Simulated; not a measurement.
# ZnGaC4N4: one candidate of a structure search, part 3 of 3

Aim: relax a trial structure of ZnGaC4N4 and see where it ends.

DFT PBE, scalar-relativistic, plane waves, PAW. Earlier steps stand in the parts before.

### Step 6. Spin check on a coarse mesh

Contents of input.yaml:

```yaml
crystal:
  lattice:
    - [7.3946112654, 0.0, 0.0]
    - [0.0, 7.3946112654, 0.0]
    - [0.0, 0.0, 3.4558354377]
  atoms:
    - { symbol: Zn, position: [0.0, 0.0, 0.0] }
    - { symbol: Ga, position: [0.5, 0.5, 0.0] }
    - { symbol: C, position: [0.2016812026, 0.7983187974, 0.0], spin: 1.0 }
    - { symbol: C, position: [0.7983187974, 0.2016812026, 0.0], spin: 1.0 }
    - { symbol: C, position: [0.2016812026, 0.2016812026, 0.0], spin: 1.0 }
    - { symbol: C, position: [0.7983187974, 0.7983187974, 0.0], spin: 1.0 }
    - { symbol: "N", position: [0.3135512909, 0.6864487091, 0.0], spin: 1.0 }
    - { symbol: "N", position: [0.6864487091, 0.3135512909, 0.0], spin: 1.0 }
    - { symbol: "N", position: [0.3135512909, 0.3135512909, 0.0], spin: 1.0 }
    - { symbol: "N", position: [0.6864487091, 0.6864487091, 0.0], spin: 1.0 }
basis:
  ecutwfc: 420
kpoints:
  mp_grid: { grid: [4, 4, 6] }
hamiltonian:
  xc: pbe
scf:
  occupations: { method: gaussian, width: 0.1 }
  lower_state_search: "off"
output:
  forces: true
  stress: true
  eigenvalues: true
  populations: true
magnetization:
  spin_polarized: true
```

Launch:

```bash
$ dft run input.yaml --threads 1 --pin off --max-ram 2560MiB --backend cpu --events-out ev --progress --plain --runs-dir out
```

What it wrote (excerpt; [...] marks lines left out):

```text
[...]
SCF converged after 27 iterations
Magnetization: -0.0001 μB (30.4999 up, 30.5001 down)
Absolute magnetization: 0.0002 μB (∫|ρ↑−ρ↓|, with the PAW one-centre terms)
Spin contamination: 0.0000 ħ² per cell (⟨S²⟩ above its minimum at these occupations)
[...]
Free energy (F): -9636.250492 eV
[...]
E sigma→0 (E₀):  -9636.246006 eV
Entropy (-TS):   -0.008973 eV (-0.897 meV/atom)
Fermi energy:    2.341635 eV
[...]
--- Löwdin populations: 10 sites ---
  site symbol       q [e]    m [muB]
     0     Zn     10.5875     0.0000
     1     Ga     12.3883    -0.0001
     2      C      4.1979    -0.0000
     3      C      4.1979    -0.0000
     4      C      4.1979    -0.0000
     5      C      4.1979    -0.0000
     6      N      5.1686     0.0000
     7      N      5.1686     0.0000
     8      N      5.1686     0.0000
     9      N      5.1686     0.0000
  spilling = 0.009156 (of n_electrons = 61.000000)
```

Run time: 91 s. Hardware: 1 thread of Arm Neoverse V2, shared host; peak memory 0.62 GiB.

Per atom:

```tsv
atom	Löwdin electrons
Zn1	10.59
Ga2	12.39
C3	4.20
C4	4.20
C5	4.20
C6	4.20
N7	5.17
N8	5.17
N9	5.17
N10	5.17
```

The Löwdin counts miss 0.56 of the 61 electrons, which the atomic orbitals do not span, so they are no charges.

The same cell is solved with trial moments on C and N. The largest site moment that stays is 0.00 μB and the cell's total 0.00 μB. The workflow keeps spin only above 0.25 μB on a site, so the next run goes without spin.

### Step 7. Final relaxation

The end of the coarse run is made exact in the group found at a tolerance of 0.06 Å and reduced to its primitive cell.

Contents of input.yaml:

```yaml
crystal:
  lattice:
    - [7.3946112654, 0.0, 0.0]
    - [0.0, 7.3946112654, 0.0]
    - [0.0, 0.0, 3.4558354377]
  atoms:
    - { symbol: Zn, position: [0.0, 0.0, 0.0] }
    - { symbol: Ga, position: [0.5, 0.5, 0.0] }
    - { symbol: C, position: [0.2016812026, 0.7983187974, 0.0] }
    - { symbol: C, position: [0.7983187974, 0.2016812026, 0.0] }
    - { symbol: C, position: [0.2016812026, 0.2016812026, 0.0] }
    - { symbol: C, position: [0.7983187974, 0.7983187974, 0.0] }
    - { symbol: "N", position: [0.3135512909, 0.6864487091, 0.0] }
    - { symbol: "N", position: [0.6864487091, 0.3135512909, 0.0] }
    - { symbol: "N", position: [0.3135512909, 0.3135512909, 0.0] }
    - { symbol: "N", position: [0.6864487091, 0.6864487091, 0.0] }
basis:
  ecutwfc: 420
kpoints:
  mp_grid: { grid: [6, 6, 12] }
hamiltonian:
  xc: pbe
scf:
  occupations: { method: gaussian, width: 0.1 }
output:
  forces: true
  stress: true
  eigenvalues: true
relax:
  adjacent_minimum: "off"
  f_tol: 0.01
  max_steps: 80
  cell: { stress_tol: 0.05 }
```

Launch:

```bash
$ dft run input.yaml --threads 1 --pin off --max-ram 2560MiB --backend cpu --events-out ev --progress --plain --runs-dir out
```

What it wrote:

```text
Warning: RAYON_NUM_THREADS=1 ignored (pool sized by the plan → 1); use --threads N
[... 11 set-up lines as earlier in the session ...]
Crystal: 10 atoms, lattice volume = 188.966 Å³
Basis set: ecut = 420 eV, 3691 PW (Γ), exchange–correlation on 100×100×48 points (8 copies of the dense FFT grid, shifted against one another)
Bands: 41, of which v1, the nominal top of the filled ones, is band 31 counted from 1 (30 counted from 0)
[... 1 set-up line as earlier in the session ...]
Space group: P4/mmm (ITA 123), of the structure as read, at distance tolerance 5.7e-5 Å
k-points: 70 of 432
[... 12 set-up lines as earlier in the session ...]
SCF iter   1: F=—  HF=-9636.254385 eV  |F-HF|=—  |Δ(HF+E_count)|=         —  Δρ=7.01e-3  dr2=1.41e-1  ethr=1.77e-3  ⟨swp⟩=6.1  Hψ=12610  notcnv=0  defer=8
preconditioner: auto → LDOS  [metal: Δε(μ)=0.083 eV  Ē_g=12.777 eV  σ=0.100 eV  W_gap=0.41  n_scr=38 (ndim 8)  ℏωp=21.1 eV  f_vac=0.239  D(μ)=1.00/eV (n_scr^D=4)  β→1.0]
SCF iter   2: F=—  HF=-9636.307035 eV  |F-HF|=—  |Δ(HF+E_count)|=   5.26e-2  Δρ=1.16e-2  dr2=3.98e-1  ethr=2.31e-4  ⟨swp⟩=2.1  Hψ=6094  notcnv=0  defer=211  recentre
SCF iter   3: F=—  HF=-9636.242378 eV  |F-HF|=—  |Δ(HF+E_count)|=   6.47e-2  Δρ=3.36e-3  dr2=3.08e-2  ethr=2.31e-4  ⟨swp⟩=2.0  Hψ=6032  notcnv=0  defer=69
SCF iter   4: F=—  HF=-9636.238803 eV  |F-HF|=—  |Δ(HF+E_count)|=   3.57e-3  Δρ=5.13e-4  dr2=7.42e-4  ethr=5.05e-5  ⟨swp⟩=2.0  Hψ=3897  notcnv=0  defer=68
SCF iter   5: F=—  HF=-9636.238943 eV  |F-HF|=—  |Δ(HF+E_count)|=   1.40e-4  Δρ=3.97e-4  dr2=2.31e-4  ethr=1.22e-6  ⟨swp⟩=2.0  Hψ=5190  notcnv=0  defer=189
SCF iter   6: F=—  HF=-9636.238924 eV  |F-HF|=—  |Δ(HF+E_count)|=   1.88e-5  Δρ=1.54e-4  dr2=2.66e-5  ethr=3.78e-7  ⟨swp⟩=2.0  Hψ=4111  notcnv=0  defer=189
SCF iter   7: F=—  HF=-9636.238886 eV  |F-HF|=—  |Δ(HF+E_count)|=   3.89e-5  Δρ=4.27e-5  dr2=3.06e-6  ethr=4.36e-8  ⟨swp⟩=2.0  Hψ=4210  notcnv=0  defer=189
SCF iter   8: F=—  HF=-9636.238891 eV  |F-HF|=—  |Δ(HF+E_count)|=   5.05e-6  Δρ=2.08e-5  dr2=7.32e-7  ethr=5.01e-9  ⟨swp⟩=2.0  Hψ=4284  notcnv=0  defer=189
SCF iter   9: F=-9636.238891 eV  HF=-9636.238891 eV  |F-HF|=3.30e-8  |Δ(HF+E_count)|=   7.40e-7  Δρ=5.42e-6  dr2=9.82e-8  ethr=1.64e-10  ⟨swp⟩=8.2  Hψ=14179  notcnv=0
SCF 1 converged in 9 iterations: F = -9636.238891 eV  dr2 = 9.82e-8
relax step   1: F+E_penalty+E_count = -9636.23889140 eV  Δ(F+E_penalty+E_count) = +0.000e0 eV  max|allowed force component| = 2.051e-2 eV/Å  Δτ_max = 0.0000 Å  P = -0.027 GPa  Ω = 188.966 Å³  (9 SCF iters, dr2 threshold 1.00e-7 eV, accepted)
Crystal: 10 atoms, lattice volume = 188.151 Å³
[... 2 set-up lines as earlier in the session ...]
iter 1 solved again at ethr=8.98e-7 eV; its pass at ethr=3.10e-3 eV (dr2=5.48e-4 eV) is discarded
SCF iter   1: F=—  HF=-9636.241172 eV  |F-HF|=—  |Δ(HF+E_count)|=         —  Δρ=4.08e-4  dr2=3.34e-4  ethr=8.98e-7  ⟨swp⟩=2.3  Hψ=12729  notcnv=0
preconditioner: auto → LDOS  [metal: Δε(μ)=0.080 eV  Ē_g=12.786 eV  σ=0.100 eV  W_gap=0.41  n_scr=38 (ndim 8)  ℏωp=21.1 eV  f_vac=0.234  D(μ)=1.02/eV (n_scr^D=4)  β→1.0]
SCF iter   2: F=—  HF=-9636.241140 eV  |F-HF|=—  |Δ(HF+E_count)|=   3.23e-5  Δρ=3.30e-4  dr2=2.30e-4  ethr=5.48e-7  ⟨swp⟩=2.0  Hψ=5012  notcnv=0
SCF iter   3: F=—  HF=-9636.241087 eV  |F-HF|=—  |Δ(HF+E_count)|=   5.21e-5  Δρ=1.51e-4  dr2=4.03e-5  ethr=3.77e-7  ⟨swp⟩=2.0  Hψ=4729  notcnv=0
SCF iter   4: F=—  HF=-9636.241020 eV  |F-HF|=—  |Δ(HF+E_count)|=   6.74e-5  Δρ=1.98e-5  dr2=5.33e-7  ethr=6.61e-8  ⟨swp⟩=2.0  Hψ=4134  notcnv=0
SCF iter   5: F=—  HF=-9636.241021 eV  |F-HF|=—  |Δ(HF+E_count)|=   4.78e-7  Δρ=7.91e-6  dr2=8.65e-8  ethr=8.74e-10  ⟨swp⟩=2.0  Hψ=4866  notcnv=0
SCF iter   6: F=-9636.241021 eV  HF=-9636.241021 eV  |F-HF|=1.83e-8  |Δ(HF+E_count)|=   8.36e-8  Δρ=4.35e-6  dr2=3.60e-8  ethr=6.75e-11  ⟨swp⟩=5.1  Hψ=10086  notcnv=0
SCF 2 converged in 6 iterations: F = -9636.241021 eV  dr2 = 3.60e-8
relax step   2: F+E_penalty+E_count = -9636.24102061 eV  Δ(F+E_penalty+E_count) = -2.129e-3 eV  max|allowed force component| = 9.167e-3 eV/Å  Δτ_max = 0.0002 Å  P = +0.011 GPa  Ω = 188.151 Å³  energy of the carried Pulay correction = +1.706e-3 eV  (6 SCF iters, dr2 threshold 4.12e-8 eV, accepted)
[... 1 set-up line as earlier in the session ...]
iter 1 solved again at ethr=7.26e-7 eV; its pass at ethr=3.10e-3 eV (dr2=4.43e-4 eV) is discarded
SCF iter   1: F=—  HF=-9636.239329 eV  |F-HF|=—  |Δ(HF+E_count)|=         —  Δρ=2.53e-5  dr2=2.05e-7  ethr=7.26e-7  ⟨swp⟩=3.0  Hψ=19867  notcnv=0
eigensolver tolerance schedule: the retry pair's looser diagonalisation over-reported the residual by 2163.52 of it (diagonalisation noise at 1.03 of the residual, at the tolerance the schedule requests for it); recorded, not acted on — ethr = c·dr2/N_el stays at c = 1.0e-1
preconditioner: auto → LDOS  [metal: Δε(μ)=0.080 eV  Ē_g=12.781 eV  σ=0.100 eV  W_gap=0.40  n_scr=38 (ndim 8)  ℏωp=21.1 eV  f_vac=0.235  D(μ)=1.02/eV (n_scr^D=4)  β→1.0]
SCF iter   2: F=—  HF=-9636.239279 eV  |F-HF|=—  |Δ(HF+E_count)|=   5.01e-5  Δρ=1.09e-5  dr2=1.93e-7  ethr=3.35e-10  ⟨swp⟩=2.7  Hψ=5315  notcnv=0
SCF iter   3: F=—  HF=-9636.239279 eV  |F-HF|=—  |Δ(HF+E_count)|=   3.73e-8  Δρ=6.33e-6  dr2=7.98e-8  ethr=3.16e-10  ⟨swp⟩=2.0  Hψ=5010  notcnv=0
SCF iter   4: F=—  HF=-9636.239279 eV  |F-HF|=—  |Δ(HF+E_count)|=   7.17e-9  Δρ=1.51e-6  dr2=3.89e-9  ethr=1.31e-10  ⟨swp⟩=2.1  Hψ=4319  notcnv=0
SCF iter   5: F=—  HF=-9636.239279 eV  |F-HF|=—  |Δ(HF+E_count)|=  1.11e-10  Δρ=5.29e-7  dr2=5.37e-10  ethr=6.38e-12  ⟨swp⟩=2.0  Hψ=4709  notcnv=0
SCF iter   6: F=-9636.239279 eV  HF=-9636.239279 eV  |F-HF|=1.27e-11  |Δ(HF+E_count)|=  4.89e-10  Δρ=1.50e-7  dr2=7.40e-11  ethr=1.00e-12  ⟨swp⟩=3.3  Hψ=11987  notcnv=0
SCF 3 converged in 6 iterations: F = -9636.239279 eV  dr2 = 7.40e-11
relax step   3: F+E_penalty+E_count = -9636.23927903 eV  Δ(F+E_penalty+E_count) = +1.742e-3 eV  max|allowed force component| = 9.048e-3 eV/Å  Δτ_max = 0.0000 Å  P = -0.002 GPa  Ω = 188.151 Å³  stress off target by 3.01e-2 GPa  SCF on the basis re-selected at this cell (its energy is not comparable with the rows above)  (6 SCF iters)
basis re-selected at this cell: Δ(F+E_penalty+E_count) = +1.742e-3 eV, ΔP = -0.013 GPa vs the last step (what re-selecting the basis moved, of the pressure what is left beyond the Pulay correction that the steps carried, after the strain that the cell walked since its last selection, with what the two solves' SCF thresholds leave and, on support functions, any second-order correction that the steps lacked; it is no measure of the basis error at this ecutwfc). This SCF's stress stands 3.01e-2 GPa from its target on what of the cell is left free (relax.cell.stress_tol is 5.00e-2 GPa) and its largest allowed force component is 9.05e-3 eV/Å (relax.f_tol is 1.00e-2 eV/Å): within both
SCF converged after 6 iterations
Free energy (F): -9636.239279 eV
Harris-Foulkes:  -9636.239279 eV  (|F-HF|=1.27e-11)
Internal energy: -9636.234200 eV  (E = F + TS)
E sigma→0 (E₀):  -9636.236740 eV
Entropy (-TS):   -0.005079 eV (-0.508 meV/atom)
Fermi energy:    2.448266 eV
--- Per-component energies (eV) ---
  E_band       = -427.770911
  E_kinetic    = 1098.351525
  E_local      = -7482.345984  (includes V_loc(G=0)·N_el)
  E_nonlocal   = 1349.407074
  E_hartree    = 3081.639583
  E_xc         = -620.755729
  E_vxc        = -628.874269  (∫ρ·V_xc dr)
  E_paw        = -4732.621466  (= ΣΔE_a)
  E_vpaw       = -927.588448  (= ΣTr[D̂ρ^β])
  E_aug_tail   = 0.000053  (compensation charges beyond the density's cutoff)
  E_ewald      = -2329.909256
  E_smearing   = -0.005079  (= −TS)
  E_closure    = -0.000000  (closes the sum)
  Σ components = -9636.239279   (vs F -9636.239279, Δ=0.00e0)
--- Forces (eV/Å), atoms counted from 1 ---
  atom   1  Zn    -0.00000000    -0.00000000     0.00000000
  atom   2  Ga     0.00000000     0.00000000     0.00000000
  atom   3  C      0.00631671    -0.00631671     0.00000000
  atom   4  C     -0.00631671     0.00631671     0.00000000
  atom   5  C      0.00631671     0.00631671     0.00000000
  atom   6  C     -0.00631671    -0.00631671     0.00000000
  atom   7  N     -0.00904794     0.00904794     0.00000000
  atom   8  N      0.00904794    -0.00904794     0.00000000
  atom   9  N     -0.00904794    -0.00904794     0.00000000
  atom  10  N      0.00904794     0.00904794     0.00000000
  max |Σ_I F_I| component: 1.73e-18 eV/Å
--- Stress (GPa, compression-positive) ---
        0.012543       0.000000       0.000000
        0.000000       0.012543       0.000000
        0.000000       0.000000      -0.030093
  P = ⅓ Tr σ = -0.0017 GPa (-0.017 kbar)
--- Band table (eV; the first three rows and the last of 70) ---
  k-point 0: bands = ["-16.7407", "-16.4638", "-16.4638", "-16.4362", "-13.7416", "-13.6654", "-13.5517", "-13.5517", "-13.4307", "-8.9009", "-6.6965", "-6.6965", "-6.0802", "-5.7577", "-4.8116", "-4.8116", "-4.7887", "-4.7221", "-3.7179", "-3.2013", "-3.2013", "-3.1596", "-2.3178", "-2.3178", "-2.2724", "-1.8700", "-1.8700", "-1.7526", "-1.7301", "0.2673", "3.3943", "4.1283", "4.7814", "5.5859", "5.8159", "5.8159", "6.5989", "6.5989", "7.1346", "7.1559", "7.8093"]
  k-point 1: bands = ["-16.7326", "-16.4565", "-16.4565", "-16.4299", "-13.7377", "-13.6648", "-13.5533", "-13.5533", "-13.4304", "-8.8715", "-6.6816", "-6.6816", "-6.0629", "-5.7527", "-4.8199", "-4.8199", "-4.7861", "-4.6869", "-3.7118", "-3.1828", "-3.1828", "-3.1449", "-2.3693", "-2.3094", "-2.3094", "-1.9353", "-1.9353", "-1.8278", "-1.7230", "0.2936", "3.2513", "4.1557", "4.7140", "5.6096", "5.8355", "5.8355", "6.4327", "6.4327", "7.0440", "7.0719", "7.8159"]
  k-point 2: bands = ["-16.7101", "-16.4365", "-16.4365", "-16.4126", "-13.7272", "-13.6633", "-13.5579", "-13.5579", "-13.4299", "-8.7889", "-6.6408", "-6.6408", "-6.0159", "-5.7389", "-4.8423", "-4.8423", "-4.7791", "-4.5838", "-3.6951", "-3.1321", "-3.1321", "-3.1037", "-2.6284", "-2.2934", "-2.2934", "-2.1013", "-2.1013", "-2.0222", "-1.7035", "0.3585", "2.8111", "4.2321", "4.6106", "5.6159", "5.8876", "5.8876", "6.0225", "6.0225", "6.8062", "6.9331", "7.8343"]
  k-point 69: bands = ["-16.5831", "-16.3747", "-16.3539", "-16.3539", "-13.6800", "-13.6647", "-13.5769", "-13.5769", "-13.4274", "-8.2675", "-6.4247", "-6.4247", "-6.2848", "-5.4713", "-4.9323", "-4.9323", "-4.7308", "-4.3257", "-3.5456", "-3.1869", "-3.1869", "-3.0320", "-2.9433", "-2.9433", "-2.7823", "-2.6517", "-1.9976", "-1.7541", "-1.7541", "0.0984", "1.9808", "2.4089", "4.7178", "4.7178", "5.8130", "6.0089", "6.0101", "6.0101", "6.4844", "7.1870", "8.0023"]
--- Relaxed structure (2 steps of the walk, 2 accepted, 1 SCFs on fresh bases) ---
  F+E_penalty+E_count = -9636.23927903 eV   max|allowed force component| = 9.048e-3 eV/Å   (the final SCF, on the basis selected at the relaxed cell)
  cell:  # Å, volume = 188.1510 Å³
    - [7.395660681808261, 0.0, 0.0]
    - [0.0, 7.395660681808261, 0.0]
    - [0.0, 0.0, 3.43995282973907]
  atoms:
    - { symbol: Zn, position: [7.33102886394168e-22, 0.0, 0.0] }
    - { symbol: Ga, position: [0.5, 0.5, 0.0] }
    - { symbol: C, position: [0.20170169303377525, 0.7982983069662247, 0.0] }
    - { symbol: C, position: [0.7982983069662247, 0.20170169303377525, 0.0] }
    - { symbol: C, position: [0.20170169303377525, 0.20170169303377525, 0.0] }
    - { symbol: C, position: [0.7982983069662247, 0.7982983069662247, 0.0] }
    - { symbol: N, position: [0.31353969316302716, 0.6864603068369729, 0.0] }
    - { symbol: N, position: [0.6864603068369729, 0.31353969316302716, 0.0] }
    - { symbol: N, position: [0.31353969316302716, 0.31353969316302716, 0.0] }
    - { symbol: N, position: [0.6864603068369729, 0.6864603068369729, 0.0] }
```

Wall time 1.7 min (1 thread of Arm Neoverse V2, shared host); peak memory 0.69 GiB.

The steps of the relaxation:

| step | energy from step 1 (eV/cell) | largest force component (eV/Å) | pressure (GPa) | volume (Å³) |
| --- | --- | --- | --- | --- |
| 1 | 0.0000 | 0.0205 | -0.03 | 188.97 |
| 2 | -0.0021 | 0.0092 | 0.01 | 188.15 |
| 3 | -0.0004 | 0.0090 | 0.00 | 188.15 |

Step 1 is the start. Step 3 repeats the geometry before it on a plane-wave basis chosen anew for that cell, so its energy need not be comparable with the rows above.

|  | before | after | change |
| --- | --- | --- | --- |
| a (Å) | 7.395 | 7.396 | 0.0 % |
| b (Å) | 7.395 | 7.396 | 0.0 % |
| c (Å) | 3.456 | 3.440 | -0.5 % |
| volume (Å³/atom) | 18.90 | 18.82 | -0.4 % |
| shortest distance (Å) | 1.170 | 1.170 | 0.0 % |
| space group (0.01 Å) | P4/mmm | P4/mmm | same |

Forces and stress were held to the start's 16 operations: a distortion of lower symmetry was not tested.

### Step 8. Summary of results

The summary covers parts 1 to 3. Changes of volume or cell count from the first structure of part 1.

| quantity | value |
| --- | --- |
| symmetry at the end (tolerance 0.05 Å) | space group P4/mmm (No. 123) |
| conventional cell | a = 7.396 Å, b = 7.396 Å, c = 3.440 Å, α = 90.00°, β = 90.00°, γ = 90.00° |
| volume | 18.82 Å³/atom |
| energy over the elements (uncorrected; H, N, O, F and Cl as molecules) | +0.56 eV/atom |
| gap on the mesh | none (metal) |

**Reading.** The space group P4/mmm (No. 123) is kept, and the volume per atom shrinks by 16.1 % from the first guess. The formation energy is positive, so the separate elements lie lower. No finished test with a distortion of lower symmetry is shown, so the end may be a saddle point. A spin-polarised run here lost its starting moments, which speaks against magnetism, though one start doesn't rule it out. Other magnetic orders were not searched.
